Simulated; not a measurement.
# RbMg3: a trial structure relaxed, part 2 of 2

Where does RbMg3 go from the start given, BiF3 (D0_3) type (Fm-3m, No. 225)?

DFT PBE, scalar-relativistic, plane waves, PAW. Earlier steps stand in the parts before.

### Step 4. Changed: occupations.method fermi_dirac, occupations.width 0.005, accuracy high, ecutwfc left out

Contents of input.yaml:

```yaml
crystal:
  lattice:
    - [0.0, 4.0265077516, 4.0265077516]
    - [4.0265077516, 0.0, 4.0265077516]
    - [4.0265077516, 4.0265077516, 0.0]
  atoms:
    - { symbol: Rb, position: [0.0, 0.0, 0.0] }
    - { symbol: Mg, position: [0.5, 0.5, 0.5] }
    - { symbol: Mg, position: [0.25, 0.25, 0.25] }
    - { symbol: Mg, position: [0.75, 0.75, 0.75] }
kpoints:
  mp_grid: { grid: [10, 10, 10] }
hamiltonian:
  xc: pbe
scf:
  occupations: { method: fermi_dirac, width: 0.005 }
output:
  forces: true
  eigenvalues: true
  stress: true
accuracy: high
```

On the command line:

```
$ dft run input.yaml --threads 1 --pin off --max-ram 2560MiB --backend cpu --events-out ev --progress --plain --runs-dir out
```

Output, shortened:

```text
Warning: RAYON_NUM_THREADS=1 ignored (pool sized by the plan → 1); use --threads N
[...]
Pseudopotentials: kind: paw
Pseudopotential: Rb, paw, valence charge 9, recommended cutoff 420 eV (normal), Rb.paw
Pseudopotential: Mg, paw, valence charge 10, recommended cutoff 420 eV (normal), Mg.paw
Functional definition: PBE
[...]
Crystal: 4 atoms, lattice volume = 130.562 Å³
Basis set: ecut = 420 eV, 2637 PW (Γ), exchange–correlation on 90×90×90 points (8 copies of the dense FFT grid, shifted against one another)
Bands: 24, of which v1, the nominal top of the filled ones, is band 20 counted from 1 (19 counted from 0)
Symmetry: 48 space group operations
Space group: Fm-3m (ITA 225), of the structure as read, at distance tolerance 5.1e-5 Å
k-points: 47 of 1000
[...]
SCF iter   1: F=—  HF=-9037.531854 eV  |F-HF|=—  |Δ(HF+E_count)|=         —  Δρ=7.02e-4  dr2=1.27e-3  ethr=1.77e-3  ⟨swp⟩=6.5  Hψ=5598  notcnv=0
[...]
SCF iter   8: F=-9037.531142 eV  HF=-9037.531142 eV  |F-HF|=1.27e-11  |Δ(HF+E_count)|=  1.46e-11  Δρ=1.23e-7  dr2=1.82e-11  ethr=1.00e-12  ⟨swp⟩=5.0  Hψ=3831  notcnv=0
[...]
SCF converged after 8 iterations
Free energy (F): -9037.531142 eV
[...]
E sigma→0 (E₀):  -9037.530906 eV
Entropy (-TS):   -0.000473 eV (-0.118 meV/atom)
Fermi energy:    4.424020 eV
[...]
--- Forces (eV/Å), atoms counted from 1 ---
  atom   1  Rb    -0.00000000    -0.00000000     0.00000000
  atom   2  Mg     0.00000000    -0.00000000     0.00000000
  atom   3  Mg    -0.00000000    -0.00000000     0.00000000
  atom   4  Mg     0.00000000    -0.00000000    -0.00000000
[...]
--- Stress (GPa, compression-positive) ---
        0.055690       0.000000       0.000000
        0.000000       0.055690      -0.000000
        0.000000      -0.000000       0.055690
  P = ⅓ Tr σ = 0.0557 GPa (0.557 kbar)
--- Band table (eV; the first three rows and the last of 47) ---
[... band rows left out ...]
[...]
```

It took 7.4 s on 1 thread of Arm Neoverse V1, shared host; peak memory 0.43 GiB.

| run | ending | energy change | pressure (GPa) | gap (eV) | force (eV/Å) | cycles | time |
| --- | --- | --- | --- | --- | --- | --- | --- |
| step 3 | converged | 0 | 0.0 | 0.00 | 0.00 | - | 37 s |
| variant | converged | +0.2 meV/atom (σ→0) | 0.1 | 0.00 | 0.00 | 8 | 7.4 s |

Changing the smearing and accuracy level leaves the energy as it was (+0.2 meV/atom).

### Step 5. Relaxation repeated from the new cell

Contents of input.yaml:

```yaml
crystal:
  lattice:
    - [0.0, 4.0265077516, 4.0265077516]
    - [4.0265077516, 0.0, 4.0265077516]
    - [4.0265077516, 4.0265077516, 0.0]
  atoms:
    - { symbol: Rb, position: [0.0, 0.0, 0.0] }
    - { symbol: Mg, position: [0.5, 0.5, 0.5] }
    - { symbol: Mg, position: [0.25, 0.25, 0.25] }
    - { symbol: Mg, position: [0.75, 0.75, 0.75] }
basis:
  ecutwfc: 420
kpoints:
  mp_grid: { grid: [10, 10, 10] }
hamiltonian:
  xc: pbe
scf:
  occupations: { method: gaussian, width: 0.1 }
output:
  forces: true
  stress: true
  eigenvalues: true
relax:
  adjacent_minimum: "off"
  f_tol: 0.01
  max_steps: 80
  cell: { stress_tol: 0.05 }
```

On the command line:

```
$ dft run input.yaml --threads 1 --pin off --max-ram 2560MiB --backend cpu --events-out ev --progress --plain --runs-dir out
```

Output, shortened:

```text
Warning: RAYON_NUM_THREADS=1 ignored (pool sized by the plan → 1); use --threads N
[...]
[... 4 set-up lines as earlier in the session ...]
[...]
Crystal: 4 atoms, lattice volume = 130.562 Å³
Basis set: ecut = 420 eV, 2637 PW (Γ), exchange–correlation on 80×80×80 points (8 copies of the dense FFT grid, shifted against one another)
Bands: 24, of which v1, the nominal top of the filled ones, is band 20 counted from 1 (19 counted from 0)
[... 2 set-up lines as earlier in the session ...]
k-points: 47 of 1000
[...]
SCF iter   1: F=—  HF=-9037.541796 eV  |F-HF|=—  |Δ(HF+E_count)|=         —  Δρ=7.01e-4  dr2=1.24e-3  ethr=1.77e-3  ⟨swp⟩=6.1  Hψ=5380  notcnv=0
[...]
  atom   2  Mg     0.00000000    -0.00000000     0.00000000
  atom   3  Mg     0.00000000    -0.00000000    -0.00000000
  atom   4  Mg    -0.00000000    -0.00000000    -0.00000000
[...]
--- Stress (GPa, compression-positive) ---
        0.037321       0.000000      -0.000000
       -0.000000       0.037321      -0.000000
       -0.000000       0.000000       0.037321
  P = ⅓ Tr σ = 0.0373 GPa (0.373 kbar)
--- Band table (eV; the first three rows and the last of 47) ---
[... band rows left out ...]
[...]
--- Relaxed structure (1 steps of the walk, 1 accepted, 1 SCFs on fresh bases) ---
  F+E_penalty+E_count = -9037.54104438 eV   max|allowed force component| = 1.099e-17 eV/Å   (the final SCF, on the basis selected at the relaxed cell)
  cell:  # Å, volume = 130.5616 Å³
    - [0.0, 4.0265077516, 4.0265077516]
    - [4.0265077516, 0.0, 4.0265077516]
    - [4.0265077516, 4.0265077516, 0.0]
  atoms:
    - { symbol: Rb, position: [0.0, 0.0, 0.0] }
    - { symbol: Mg, position: [0.5, 0.5, 0.5] }
    - { symbol: Mg, position: [0.25, 0.25, 0.25] }
    - { symbol: Mg, position: [0.75, 0.75, 0.75] }
```

It took 16 s on 1 thread of Arm Neoverse V1, shared host; peak memory 0.42 GiB.

Step by step:

| step | energy from step 1 (eV/cell) | largest force component (eV/Å) | pressure (GPa) | volume (Å³) |
| --- | --- | --- | --- | --- |
| 1 | 0.0000 | 0.0000 | 0.04 | 130.56 |
| 2 | 0.0000 | 0.0000 | 0.04 | 130.56 |

Step 1 is the start. Step 2 repeats the geometry before it on a plane-wave basis chosen anew for that cell, so its energy need not be comparable with the rows above.

Lengths and angles in the start's conventional setting:

|  | before | after | change |
| --- | --- | --- | --- |
| a (Å) | 8.053 | 8.053 | 0.0 % |
| b (Å) | 8.053 | 8.053 | 0.0 % |
| c (Å) | 8.053 | 8.053 | 0.0 % |
| volume (Å³/atom) | 32.64 | 32.64 | 0.0 % |
| shortest distance (Å) | 3.487 | 3.487 | 0.0 % |
| space group (0.01 Å) | Fm-3m | Fm-3m | same |

The run keeps the 48 symmetry operations of the start, so it could not have lowered the symmetry.

### Step 6. Reference for the rattle test

Contents of input.yaml:

```yaml
crystal:
  lattice:
    - [-4.0265077516, 0.0, -4.0265077516]
    - [-4.0265077516, -4.0265077516, 0.0]
    - [-8.0530155032, 4.0265077516, 4.0265077516]
  atoms:
    - { symbol: Rb, position: [0.0, 0.0, 0.0] }
    - { symbol: Rb, position: [0.5, 0.5, 0.5] }
    - { symbol: Mg, position: [0.25, 0.25, 0.25] }
    - { symbol: Mg, position: [0.75, 0.75, 0.75] }
    - { symbol: Mg, position: [0.625, 0.625, 0.125] }
    - { symbol: Mg, position: [0.125, 0.125, 0.625] }
    - { symbol: Mg, position: [0.875, 0.875, 0.375] }
    - { symbol: Mg, position: [0.375, 0.375, 0.875] }
basis:
  ecutwfc: 420
kpoints:
  mp_grid: { grid: [6, 6, 6] }
hamiltonian:
  xc: pbe
scf:
  occupations: { method: gaussian, width: 0.1 }
output:
  forces: true
  stress: true
  eigenvalues: true
```

On the command line:

```
$ dft run input.yaml --threads 1 --pin off --max-ram 2560MiB --backend cpu --events-out ev --progress --plain --runs-dir out
```

Output, shortened:

```text
[...]
SCF converged after 7 iterations
Free energy (F): -18075.081736 eV
[...]
E sigma→0 (E₀):  -18075.062135 eV
Entropy (-TS):   -0.039202 eV (-4.900 meV/atom)
Fermi energy:    4.427160 eV
[...]
--- Forces (eV/Å), atoms counted from 1 ---
  atom   1  Rb     0.00000000     0.00000000     0.00000000
  atom   2  Rb     0.00000000     0.00000000    -0.00000000
  atom   3  Mg     0.00000000     0.00000000    -0.00000000
  atom   4  Mg     0.00000000     0.00000000     0.00000000
  atom   5  Mg     0.00559561    -0.00559561    -0.00559561
  atom   6  Mg     0.00559561    -0.00559561    -0.00559561
  atom   7  Mg    -0.00559561     0.00559561     0.00559561
  atom   8  Mg    -0.00559561     0.00559561     0.00559561
[...]
--- Stress (GPa, compression-positive) ---
        0.052745      -0.054825      -0.054825
       -0.054825       0.052745       0.054825
       -0.054825       0.054825       0.052745
  P = ⅓ Tr σ = 0.0527 GPa (0.527 kbar)
--- Band table (eV; the first three rows and the last of 32) ---
[...]
```

Run time: 20 s. Hardware: 1 thread of Arm Neoverse V1, shared host; peak memory 0.58 GiB.

The cell is 2 times the relaxed one, so that distortions of longer period can show.

### Step 7. Random kick, then relaxation

Atoms are moved at random (σ = 0.15 Å a coordinate) and the cell is strained at random by about 1.5 %.

Contents of input.yaml:

```yaml
crystal:
  lattice:
    - [-3.9711728062, -0.0718779628, -4.014342471]
    - [-4.0674009456, -4.1601087847, 0.0243501765]
    - [-8.1417006827, 4.1426573998, 4.285575504]
  atoms:
    - { symbol: Rb, position: [-0.0272485278, 0.0187825855, 0.031296203] }
    - { symbol: Rb, position: [0.4836959297, 0.5234229002, 0.503396648] }
    - { symbol: Mg, position: [0.2790726657, 0.2014660489, 0.2452660156] }
    - { symbol: Mg, position: [0.767511063, 0.7311731224, 0.7657912485] }
    - { symbol: Mg, position: [0.6355268156, 0.6216619819, 0.1411029964] }
    - { symbol: Mg, position: [0.1082908887, 0.1403032088, 0.6035653205] }
    - { symbol: Mg, position: [0.9398655194, 0.82866669, 0.3714683964] }
    - { symbol: Mg, position: [0.3132856457, 0.4345234622, 0.8381131716] }
basis:
  ecutwfc: 420
kpoints:
  mp_grid: { grid: [6, 6, 6] }
hamiltonian:
  xc: pbe
scf:
  occupations: { method: gaussian, width: 0.1 }
output:
  forces: true
  stress: true
  eigenvalues: true
relax:
  adjacent_minimum: "off"
  f_tol: 0.015
  max_steps: 120
  cell: { stress_tol: 0.15 }
```

On the command line:

```
$ dft run input.yaml --threads 1 --pin off --max-ram 2560MiB --backend cpu --events-out ev --progress --plain --runs-dir out
```

Output:

```text
Warning: RAYON_NUM_THREADS=1 ignored (pool sized by the plan → 1); use --threads N
[... 9 set-up lines as earlier in the session ...]
Crystal: 8 atoms, lattice volume = 273.570 Å³
Basis set: ecut = 420 eV, 5365 PW (Γ), exchange–correlation on 80×80×144 points (8 copies of the dense FFT grid, shifted against one another)
Bands: 47, of which v1, the nominal top of the filled ones, is band 39 counted from 1 (38 counted from 0)
Symmetry: 1 space group operations
Space group: P1 (ITA 1), of the structure as read, at distance tolerance 6.5e-5 Å
k-points: 112 of 216 (time reversal used)
[... 8 set-up lines as earlier in the session ...]
SCF iter   1: F=—  HF=-18074.489255 eV  |F-HF|=—  |Δ(HF+E_count)|=         —  Δρ=1.01e-3  dr2=1.50e-2  ethr=1.77e-3  ⟨swp⟩=10.3  Hψ=26008  notcnv=0
preconditioner: auto → Kerker (q_TF=auto, 2.213 Å⁻¹)  [metal: Δε(μ)=0.007 eV  Ē_g=3.660 eV  σ=0.100 eV  W_gap=0.04  n_scr=46 (ndim 8)  ℏωp=8.4 eV  f_vac=0.000  D(μ)=6.51/eV (n_scr^D=36)]
SCF iter   2: F=—  HF=-18074.488746 eV  |F-HF|=—  |Δ(HF+E_count)|=   5.09e-4  Δρ=6.52e-4  dr2=6.39e-3  ethr=1.92e-5  ⟨swp⟩=1.9  Hψ=6890  notcnv=0
SCF iter   3: F=—  HF=-18074.487989 eV  |F-HF|=—  |Δ(HF+E_count)|=   7.57e-4  Δρ=1.69e-4  dr2=2.30e-4  ethr=8.19e-6  ⟨swp⟩=2.0  Hψ=5550  notcnv=0
SCF iter   4: F=—  HF=-18074.487942 eV  |F-HF|=—  |Δ(HF+E_count)|=   4.67e-5  Δρ=8.65e-5  dr2=6.92e-5  ethr=2.94e-7  ⟨swp⟩=2.0  Hψ=5775  notcnv=0
SCF iter   5: F=—  HF=-18074.488043 eV  |F-HF|=—  |Δ(HF+E_count)|=   1.01e-4  Δρ=2.24e-5  dr2=3.07e-6  ethr=8.87e-8  ⟨swp⟩=2.0  Hψ=6181  notcnv=0
SCF iter   6: F=—  HF=-18074.488043 eV  |F-HF|=—  |Δ(HF+E_count)|=   7.87e-7  Δρ=9.28e-6  dr2=7.07e-7  ethr=3.94e-9  ⟨swp⟩=2.0  Hψ=9398  notcnv=0
SCF iter   7: F=-18074.488042 eV  HF=-18074.488043 eV  |F-HF|=2.59e-8  |Δ(HF+E_count)|=   1.39e-7  Δρ=2.67e-6  dr2=5.02e-8  ethr=1.28e-10  ⟨swp⟩=9.4  Hψ=23406  notcnv=0
SCF 1 converged in 7 iterations: F = -18074.488042 eV  dr2 = 5.02e-8
relax step   1: F+E_penalty+E_count = -18074.48804249 eV  Δ(F+E_penalty+E_count) = +0.000e0 eV  max|allowed force component| = 6.384e-1 eV/Å  Δτ_max = 0.0000 Å  P = +0.134 GPa  Ω = 273.570 Å³  (7 SCF iters, dr2 threshold 1.00e-7 eV, accepted)
Crystal: 8 atoms, lattice volume = 268.691 Å³
Basis set: ecut = 420 eV, 5275 PW (Γ), exchange–correlation on 80×80×144 points (8 copies of the dense FFT grid, shifted against one another)
[... 2 set-up lines as earlier in the session ...]
iter 1 solved again at ethr=2.51e-4 eV; its pass at ethr=3.10e-3 eV (dr2=1.96e-1 eV) is discarded
SCF iter   1: F=—  HF=-18074.895711 eV  |F-HF|=—  |Δ(HF+E_count)|=         —  Δρ=2.69e-3  dr2=1.94e-1  ethr=2.51e-4  ⟨swp⟩=1.0  Hψ=29905  notcnv=0
preconditioner: auto → Kerker (q_TF=auto, 2.220 Å⁻¹)  [metal: Δε(μ)=0.005 eV  Ē_g=3.696 eV  σ=0.100 eV  W_gap=0.03  n_scr=46 (ndim 8)  ℏωp=8.5 eV  f_vac=0.000  D(μ)=6.58/eV (n_scr^D=36)]
SCF iter   2: F=—  HF=-18074.882883 eV  |F-HF|=—  |Δ(HF+E_count)|=   1.28e-2  Δρ=1.58e-3  dr2=6.36e-2  ethr=2.49e-4  ⟨swp⟩=1.0  Hψ=5264  notcnv=0
[... 1 line left out ...]
SCF iter   4: F=—  HF=-18074.876152 eV  |F-HF|=—  |Δ(HF+E_count)|=   3.24e-5  Δρ=1.28e-4  dr2=9.51e-5  ethr=9.36e-7  ⟨swp⟩=2.2  Hψ=7076  notcnv=0
SCF iter   5: F=—  HF=-18074.876132 eV  |F-HF|=—  |Δ(HF+E_count)|=   2.06e-5  Δρ=3.29e-5  dr2=7.19e-6  ethr=1.22e-7  ⟨swp⟩=2.0  Hψ=9533  notcnv=0
SCF iter   6: F=—  HF=-18074.876131 eV  |F-HF|=—  |Δ(HF+E_count)|=   1.30e-6  Δρ=1.31e-5  dr2=1.63e-6  ethr=1.03e-9  ⟨swp⟩=9.4  Hψ=23174  notcnv=0
SCF iter   7: F=-18074.876130 eV  HF=-18074.876130 eV  |F-HF|=5.62e-8  |Δ(HF+E_count)|=   3.84e-7  Δρ=3.48e-6  dr2=9.82e-8  ethr=1.03e-9  ⟨swp⟩=6.2  Hψ=18710  notcnv=0
SCF 2 converged in 7 iterations: F = -18074.876130 eV  dr2 = 9.82e-8
relax step   2: F+E_penalty+E_count = -18074.87613009 eV  Δ(F+E_penalty+E_count) = -3.881e-1 eV  max|allowed force component| = 3.542e-1 eV/Å  Δτ_max = 0.1950 Å  P = -0.051 GPa  Ω = 268.691 Å³  energy of the carried Pulay correction = +6.545e-5 eV  (7 SCF iters, dr2 threshold 8.00e-7 eV, accepted)
Crystal: 8 atoms, lattice volume = 264.706 Å³
Basis set: ecut = 420 eV, 5195 PW (Γ), exchange–correlation on 80×80×144 points (8 copies of the dense FFT grid, shifted against one another)
iter 1 solved again at ethr=1.00e-4 eV; its pass at ethr=3.10e-3 eV (dr2=7.83e-2 eV) is discarded
SCF iter   1: F=—  HF=-18075.071977 eV  |F-HF|=—  |Δ(HF+E_count)|=         —  Δρ=2.69e-3  dr2=7.94e-2  ethr=1.00e-4  ⟨swp⟩=1.0  Hψ=30319  notcnv=0
preconditioner: auto → Kerker (q_TF=auto, 2.226 Å⁻¹)  [metal: Δε(μ)=0.003 eV  Ē_g=3.725 eV  σ=0.100 eV  W_gap=0.02  n_scr=46 (ndim 8)  ℏωp=8.5 eV  f_vac=0.000  D(μ)=6.85/eV (n_scr^D=38)]
SCF iter   2: F=—  HF=-18075.067192 eV  |F-HF|=—  |Δ(HF+E_count)|=   4.78e-3  Δρ=1.65e-3  dr2=2.63e-2  ethr=1.00e-4  ⟨swp⟩=1.0  Hψ=5264  notcnv=0
SCF iter   3: F=—  HF=-18075.064762 eV  |F-HF|=—  |Δ(HF+E_count)|=   2.43e-3  Δρ=3.63e-4  dr2=7.06e-4  ethr=3.38e-5  ⟨swp⟩=1.5  Hψ=5343  notcnv=0
SCF iter   4: F=—  HF=-18075.064828 eV  |F-HF|=—  |Δ(HF+E_count)|=   6.62e-5  Δρ=7.94e-5  dr2=2.70e-5  ethr=9.05e-7  ⟨swp⟩=2.0  Hψ=6205  notcnv=0
SCF iter   5: F=—  HF=-18075.064824 eV  |F-HF|=—  |Δ(HF+E_count)|=   4.28e-6  Δρ=2.37e-5  dr2=2.45e-6  ethr=3.46e-8  ⟨swp⟩=2.0  Hψ=9236  notcnv=0
```

Wall time 6.9 min (1 thread of Arm Neoverse V1, shared host).

Time ran out before the run ended; nothing from it is used below.

### Step 8. Results

What follows sums up all 2 parts. Changes of volume or cell count from the first structure of part 1.

Formation energies count from the elements, computed with the same settings in runs not shown here.

| quantity | value |
| --- | --- |
| cell (conventional) | a = 8.053 Å, b = 8.053 Å, c = 8.053 Å, α = 90.00°, β = 90.00°, γ = 90.00° |
| space group | Fm-3m (No. 225) |
| volume | 32.64 Å³/atom |
| gap on the mesh | none (metal) |
| formation energy from the elements | +0.305 eV/atom |

What this shows: The space group stayed Fm-3m, and from the first guess the volume went from 27.70 to 32.64 Å³/atom. The formation energy of +0.31 eV/atom is positive, so the elements lie lower than this structure; another structure of the compound can lie lower.
